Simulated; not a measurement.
# Alloy of MgO and CaO (10 of 32 Mg sites exchanged), 64 atoms

How does this alloy cell relax, and what gap do PBEsol, HSE06 and r²SCAN give?

All numbers are computed with an electronic-structure code (PAW, plane waves).

## 1. Starting point

64 atoms (32 O, 22 Mg, 10 Ca); a = 8.772 Å, b = 8.772 Å, c = 8.772 Å, α = 90.00°, β = 90.00°, γ = 90.00°. All atoms were shaken off their sites by about 0.02 Å along each axis.

The runs, in order: (2) PBEsol cell relaxation at the single k point (¼, ¼, ¼), on 1 × NVIDIA GB300 Max-Q with 8 threads of Arm Neoverse-V2; (3) HSE06 single point at the Γ point alone, on 1 × NVIDIA GB300 Max-Q with 8 threads of Arm Neoverse-V2; (4) r²SCAN single point at the Γ point alone, on 1 × NVIDIA GB300 Max-Q with 8 threads of Arm Neoverse-V2.

## 2. PBEsol relaxation of the cell and the positions

Input file in.yaml:

```yaml
crystal:
  lattice:
    - [8.771789, 0.000000, 0.000000]
    - [0.000000, 8.771789, 0.000000]
    - [0.000000, 0.000000, 8.771789]
  atoms:
    - { symbol: O, position: [0.248801, 0.002266, 0.000021] }
    - { symbol: O, position: [0.246602, 0.001582, 0.502401] }
    - { symbol: O, position: [0.252572, 0.497578, 0.998201] }
    - { symbol: O, position: [0.247328, 0.502086, 0.503938] }
    - { symbol: O, position: [0.747156, 0.998547, 0.998712] }
    - { symbol: O, position: [0.746208, 0.997669, 0.502694] }
    - { symbol: O, position: [0.748586, 0.499204, 0.997745] }
    - { symbol: O, position: [0.751755, 0.503031, 0.500931] }
    - { symbol: O, position: [0.002581, 0.252587, 0.001451] }
    - { symbol: O, position: [0.004101, 0.251523, 0.500375] }
    - { symbol: O, position: [0.998831, 0.749679, 0.999272] }
    - { symbol: O, position: [0.996674, 0.748800, 0.500798] }
    - { symbol: O, position: [0.496777, 0.249093, 0.999557] }
    - { symbol: O, position: [0.500236, 0.253825, 0.497398] }
    - { symbol: O, position: [0.499063, 0.752808, 0.003870] }
    - { symbol: O, position: [0.502532, 0.751928, 0.498247] }
    - { symbol: O, position: [0.999577, 0.001193, 0.255096] }
    - { symbol: O, position: [0.998793, 0.999464, 0.747461] }
    - { symbol: O, position: [0.999628, 0.500910, 0.252446] }
    - { symbol: O, position: [0.003508, 0.498872, 0.750599] }
    - { symbol: O, position: [0.503076, 0.001021, 0.248960] }
    - { symbol: O, position: [0.498510, 0.997034, 0.750501] }
    - { symbol: O, position: [0.500273, 0.501815, 0.252302] }
    - { symbol: O, position: [0.497638, 0.498501, 0.749831] }
    - { symbol: O, position: [0.251130, 0.251399, 0.248337] }
    - { symbol: O, position: [0.251551, 0.249540, 0.748373] }
    - { symbol: O, position: [0.247629, 0.747236, 0.246002] }
    - { symbol: O, position: [0.249701, 0.745494, 0.748776] }
    - { symbol: O, position: [0.750646, 0.250965, 0.255026] }
    - { symbol: O, position: [0.750698, 0.248245, 0.746448] }
    - { symbol: O, position: [0.748632, 0.749508, 0.248291] }
    - { symbol: O, position: [0.749775, 0.750634, 0.746929] }
    - { symbol: Mg, position: [0.997219, 0.000919, 0.001930] }
    - { symbol: Mg, position: [0.998711, 0.003361, 0.500171] }
    - { symbol: Mg, position: [0.003340, 0.501310, 0.003930] }
    - { symbol: Mg, position: [0.500976, 0.001438, 0.499760] }
    - { symbol: Mg, position: [0.501275, 0.498570, 0.501410] }
    - { symbol: Mg, position: [0.250364, 0.248847, 0.000498] }
    - { symbol: Mg, position: [0.250182, 0.251572, 0.499868] }
    - { symbol: Mg, position: [0.247577, 0.750571, 0.995344] }
    - { symbol: Mg, position: [0.250499, 0.747405, 0.501272] }
    - { symbol: Mg, position: [0.748392, 0.256322, 0.001087] }
    - { symbol: Mg, position: [0.748993, 0.249217, 0.499761] }
    - { symbol: Mg, position: [0.751622, 0.746857, 0.498174] }
    - { symbol: Mg, position: [0.251474, 0.995900, 0.750453] }
    - { symbol: Mg, position: [0.250690, 0.500880, 0.749665] }
    - { symbol: Mg, position: [0.747515, 0.993898, 0.251429] }
    - { symbol: Mg, position: [0.745540, 0.001337, 0.751121] }
    - { symbol: Mg, position: [0.749841, 0.499902, 0.249059] }
    - { symbol: Mg, position: [0.753768, 0.497473, 0.747972] }
    - { symbol: Mg, position: [0.001516, 0.250789, 0.751659] }
    - { symbol: Mg, position: [0.503101, 0.250003, 0.250680] }
    - { symbol: Mg, position: [0.497875, 0.254482, 0.749663] }
    - { symbol: Mg, position: [0.504656, 0.751916, 0.751093] }
    - { symbol: Ca, position: [0.997563, 0.499935, 0.498791] }
    - { symbol: Ca, position: [0.499467, 0.000529, 0.999811] }
    - { symbol: Ca, position: [0.500144, 0.498764, 0.000970] }
    - { symbol: Ca, position: [0.749451, 0.750845, 0.002560] }
    - { symbol: Ca, position: [0.248157, 0.005728, 0.253969] }
    - { symbol: Ca, position: [0.250605, 0.502530, 0.251952] }
    - { symbol: Ca, position: [0.998142, 0.247349, 0.249907] }
    - { symbol: Ca, position: [0.997887, 0.748845, 0.248590] }
    - { symbol: Ca, position: [0.999504, 0.746904, 0.747847] }
    - { symbol: Ca, position: [0.504782, 0.752165, 0.250690] }
  symmetry: { detect: false }
kpoints:
  mp_grid: { grid: [1, 1, 1], shift: [0.25, 0.25, 0.25] }
hamiltonian:
  xc: pbesol
scf:
  occupations: { method: fermi_dirac, width: 0.01 }
relax:
  f_tol: 0.03
  max_steps: 80
  escape_saddle: false
  adjacent_minimum: "off"
  cell: { fix: [shape] }
output:
  forces: true
  eigenvalues: true
  populations: true
```

Command:

```
> dft run in.yaml --threads 8 --pin off --max-ram 76000MiB --runs-dir r --events-out ev --progress --plain --backend cuda --devices 0,
```

The log of this run was not kept. Its report gave:

```csv
item,value
plane waves,13517
k points,1
bands,320
electrons,512
SCF iterations of the last step,6
free energy (eV),-78044.6896
E at zero smearing (eV),-78044.6896
Fermi energy (eV),10.208
largest force (eV/Å),0.002 on atom 10
pressure (GPa),0.00
```

Wall time 23 s (1 × NVIDIA GB300 Max-Q with 8 threads of Arm Neoverse-V2, shared host); peak host memory 1.8 GiB.

Recorded steps of the relaxation (solves on a freshly chosen basis count as rows, and their energies jump a little):

```csv
accepted step,energy change (eV),largest force component (eV/Å),SCF cycles,pressure (GPa)
1,0.000,1.768,9,5.20
2,-3.013,0.595,7,0.19
3,-3.753,0.182,7,-0.68
4,-3.809,0.028,7,0.19
5,-3.807,0.002,6,0.00
6,-3.865,0.002,6,0.15
7,-3.863,0.001,5,0.00
8,-3.863,0.001,6,0.01
```

Largest shifts, less the median shift:

```csv
atom,shift (Å),dx,dy,dz
O21,0.191,0.083,0.094,0.144
O23,0.184,0.103,-0.115,0.100
O5,0.178,0.125,0.124,-0.026
O19,0.178,-0.133,-0.023,-0.115
O3,0.171,-0.134,0.001,-0.106
O15,0.171,-0.113,-0.020,-0.127
O1,0.161,-0.104,0.014,-0.122
Mg47,0.155,0.015,0.126,0.090
```

|  | before | after | change |
| --- | --- | --- | --- |
| a (Å) | 8.772 | 8.838 | +0.76 % |
| b (Å) | 8.772 | 8.838 | +0.76 % |
| c (Å) | 8.772 | 8.838 | +0.76 % |
| volume (Å³/atom) | 10.546 | 10.788 | +2.29 % |

Bond lengths by pair after relaxation (within a distance cut, which drops stretched bonds):

```csv
pair,count,mean (Å),spread (Å),least,most
Ca–O,60,2.283,0.058,2.175,2.380
Mg–O,132,2.178,0.075,2.051,2.400
```

Top filled level 7.667 eV, lowest empty level 12.750 eV: 5.08 eV apart at the single k point (¼, ¼, ¼).

## 3. HSE06 single point

Input file in.yaml:

```yaml
crystal:
  lattice:
    - [8.838278, 0.000000, 0.000000]
    - [0.000000, 8.838278, 0.000000]
    - [0.000000, 0.000000, 8.838278]
  atoms:
    - { symbol: O, position: [0.237624, 0.003476, 0.985395] }
    - { symbol: O, position: [0.250741, 0.002076, 0.513384] }
    - { symbol: O, position: [0.238005, 0.497309, 0.985401] }
    - { symbol: O, position: [0.260044, 0.498280, 0.513030] }
    - { symbol: O, position: [0.761895, 0.012216, 0.994926] }
    - { symbol: O, position: [0.750074, 0.003302, 0.504375] }
    - { symbol: O, position: [0.760128, 0.487389, 0.995615] }
    - { symbol: O, position: [0.740530, 0.496173, 0.503648] }
    - { symbol: O, position: [0.003279, 0.247760, 0.987449] }
    - { symbol: O, position: [0.001627, 0.239779, 0.511156] }
    - { symbol: O, position: [0.013133, 0.755041, 0.997683] }
    - { symbol: O, position: [0.004210, 0.763500, 0.502400] }
    - { symbol: O, position: [0.496566, 0.249844, 0.992581] }
    - { symbol: O, position: [0.499637, 0.247799, 0.505207] }
    - { symbol: O, position: [0.486863, 0.750251, 0.988749] }
    - { symbol: O, position: [0.498045, 0.753790, 0.511986] }
    - { symbol: O, position: [0.984947, 0.002484, 0.251667] }
    - { symbol: O, position: [0.995912, 0.011717, 0.748687] }
    - { symbol: O, position: [0.985121, 0.497979, 0.238642] }
    - { symbol: O, position: [0.994981, 0.487869, 0.757829] }
    - { symbol: O, position: [0.513099, 0.011273, 0.264417] }
    - { symbol: O, position: [0.502876, 0.004821, 0.739120] }
    - { symbol: O, position: [0.512458, 0.488419, 0.262758] }
    - { symbol: O, position: [0.502616, 0.495279, 0.739806] }
    - { symbol: O, position: [0.263414, 0.249998, 0.252236] }
    - { symbol: O, position: [0.254272, 0.250101, 0.748386] }
    - { symbol: O, position: [0.252191, 0.749946, 0.257666] }
    - { symbol: O, position: [0.261205, 0.750092, 0.747499] }
    - { symbol: O, position: [0.738994, 0.249874, 0.254689] }
    - { symbol: O, position: [0.745632, 0.249864, 0.747225] }
    - { symbol: O, position: [0.747695, 0.749532, 0.264767] }
    - { symbol: O, position: [0.737979, 0.749942, 0.739735] }
    - { symbol: Mg, position: [0.999453, 0.007247, 0.990418] }
    - { symbol: Mg, position: [0.996791, 0.003264, 0.507711] }
    - { symbol: Mg, position: [0.999051, 0.490635, 0.993112] }
    - { symbol: Mg, position: [0.502596, 0.004126, 0.506146] }
    - { symbol: Mg, position: [0.501994, 0.495228, 0.505916] }
    - { symbol: Mg, position: [0.247946, 0.249478, 0.986680] }
    - { symbol: Mg, position: [0.256263, 0.246738, 0.509980] }
    - { symbol: Mg, position: [0.247775, 0.750720, 0.986165] }
    - { symbol: Mg, position: [0.256203, 0.755039, 0.509618] }
    - { symbol: Mg, position: [0.752046, 0.249531, 0.993380] }
    - { symbol: Mg, position: [0.743487, 0.247469, 0.504984] }
    - { symbol: Mg, position: [0.742293, 0.754526, 0.504187] }
    - { symbol: Mg, position: [0.251024, 0.005056, 0.747116] }
    - { symbol: Mg, position: [0.255103, 0.495519, 0.748357] }
    - { symbol: Mg, position: [0.749822, 0.007793, 0.260778] }
    - { symbol: Mg, position: [0.749058, 0.007842, 0.744365] }
    - { symbol: Mg, position: [0.747157, 0.491949, 0.256437] }
    - { symbol: Mg, position: [0.745898, 0.492114, 0.746040] }
    - { symbol: Mg, position: [0.998972, 0.248112, 0.749675] }
    - { symbol: Mg, position: [0.503816, 0.249575, 0.260199] }
    - { symbol: Mg, position: [0.500575, 0.249343, 0.745205] }
    - { symbol: Mg, position: [0.498708, 0.750901, 0.744065] }
    - { symbol: Ca, position: [0.998278, 0.498492, 0.503922] }
    - { symbol: Ca, position: [0.500704, 0.003863, 0.996681] }
    - { symbol: Ca, position: [0.500366, 0.496207, 0.996389] }
    - { symbol: Ca, position: [0.753059, 0.750099, 0.998783] }
    - { symbol: Ca, position: [0.248590, 0.001752, 0.252458] }
    - { symbol: Ca, position: [0.251574, 0.498305, 0.249707] }
    - { symbol: Ca, position: [0.996717, 0.248332, 0.248124] }
    - { symbol: Ca, position: [0.998358, 0.752232, 0.250418] }
    - { symbol: Ca, position: [0.000662, 0.751719, 0.749317] }
    - { symbol: Ca, position: [0.501266, 0.750218, 0.257628] }
kpoints:
  mp_grid: { grid: [1, 1, 1] }
hamiltonian:
  xc: hse06
scf:
  occupations: { method: fermi_dirac, width: 0.01 }
output:
  forces: true
  eigenvalues: true
  populations: true
  eigenstates: { kpoints: [[0, 0, 0]], e_range: [-6.0, 6.0], localisation: true }
```

Command:

```
> dft run in.yaml --threads 8 --pin off --max-ram 76000MiB --runs-dir r --events-out ev --progress --plain --backend cuda --devices 0,
```

From the report of the run (the log itself wasn't saved):

```csv
item,value
plane waves,13517
k points,1
bands,320
electrons,512
SCF iterations,14
outer exchange loops,2
free energy (eV),-78751.2940
E at zero smearing (eV),-78751.2940
Fermi energy (eV),9.715
largest force (eV/Å),0.164 on atom 19
```

Run time: 23 s. Hardware: 1 × NVIDIA GB300 Max-Q with 8 threads of Arm Neoverse-V2, shared host; peak host memory 3.1 GiB.

Top filled level 6.791 eV, lowest empty level 12.639 eV: 5.85 eV apart at the Γ point alone.

The states next to the gap (eigenstates.tsv), from the top filled level:

```csv
level (eV),spin,filling,atoms sharing it,main element,its share,largest atom
-0.38,both,2.00,6.5,O,0.90,O25 (0.29)
-0.35,both,2.00,10.8,O,0.91,O31 (0.20)
-0.34,both,2.00,11.4,O,0.91,O12 (0.20)
-0.25,both,2.00,8.1,O,0.91,O13 (0.21)
-0.06,both,2.00,23.4,O,0.94,–
-0.03,both,2.00,24.9,O,0.94,O12 (0.10)
0.00,both,2.00,24.1,O,0.94,O17 (0.11)
5.85,both,0.00,59.5,O,0.48,–
```

The largest force by HSE06 is 0.16 eV/Å, on O19: the geometry is not this level's minimum.

## 4. r²SCAN single point

Edit in.yaml of step 3 so:

```diff
@@ -73,3 +73,3 @@
 hamiltonian:
-  xc: hse06
+  xc: r2scan
 scf:
```

Command:

```
> dft run in.yaml --threads 8 --pin off --max-ram 76000MiB --runs-dir r --events-out ev --progress --plain --backend cuda --devices 0,
```

From the report of the run (the log itself wasn't saved):

```csv
item,value
plane waves,17461
k points,1
bands,320
electrons,512
SCF iterations,8
free energy (eV),-78896.7593
E at zero smearing (eV),-78896.7593
Fermi energy (eV),10.112
largest force (eV/Å),0.179 on atom 19
```

It took 5.9 s on 1 × NVIDIA GB300 Max-Q with 8 threads of Arm Neoverse-V2, shared host; peak host memory 2.9 GiB.

Top filled level 7.631 eV, lowest empty level 12.592 eV: 4.96 eV apart at the Γ point alone.

The states next to the gap (eigenstates.tsv), from the top filled level:

```csv
level (eV),spin,filling,atoms sharing it,main element,its share,largest atom
-0.33,both,2.00,18.2,O,0.92,O31 (0.14)
-0.31,both,2.00,19.8,O,0.91,O12 (0.12)
-0.31,both,2.00,7.7,O,0.90,O25 (0.26)
-0.19,both,2.00,6.8,O,0.91,O13 (0.27)
-0.06,both,2.00,14.3,O,0.93,O31 (0.16)
-0.03,both,2.00,15.1,O,0.94,O12 (0.16)
0.00,both,2.00,17.5,O,0.94,O17 (0.15)
4.96,both,0.00,59.6,O,0.48,–
```

The largest force by r²SCAN is 0.18 eV/Å, on O19: the geometry is not this level's minimum.

## 5. Outcome

| level | time | k points | top filled to lowest empty (eV) |
| --- | --- | --- | --- |
| PBEsol, relaxation | 23 s (GPU) | (¼, ¼, ¼) | 5.08 |
| HSE06 | 23 s (GPU) | Γ | 5.85 |
| r²SCAN | 5.9 s (GPU) | Γ | 4.96 |

| quantity | value |
| --- | --- |
| relaxation | 8 recorded steps, 3.86 eV gained |
| largest shift | 0.19 Å (O21) |
| relaxed cell | a = 8.838 Å, b = 8.838 Å, c = 8.838 Å, α = 90.00°, β = 90.00°, γ = 90.00° |
| mean bonds | Ca–O 2.283, Mg–O 2.178 Å |

**In words.** Relaxation gains 3.86 eV, with shifts up to 0.19 Å (O21), while the volume changes by +2.3 %. The mean lengths of the listed bonds run from Mg–O 2.18 Å to Ca–O 2.28 Å. At the same k points, r²SCAN gives a spacing 0.89 eV smaller than the 5.85 eV of HSE06. Rows on different k points differ by sampling as well as by level. Exact exchange costs time: HSE06 ran about 3.9 times as long as r²SCAN on the same kind of device. With one k point the spacing samples only the states that fold onto it, so it can exceed the gap over the zone.
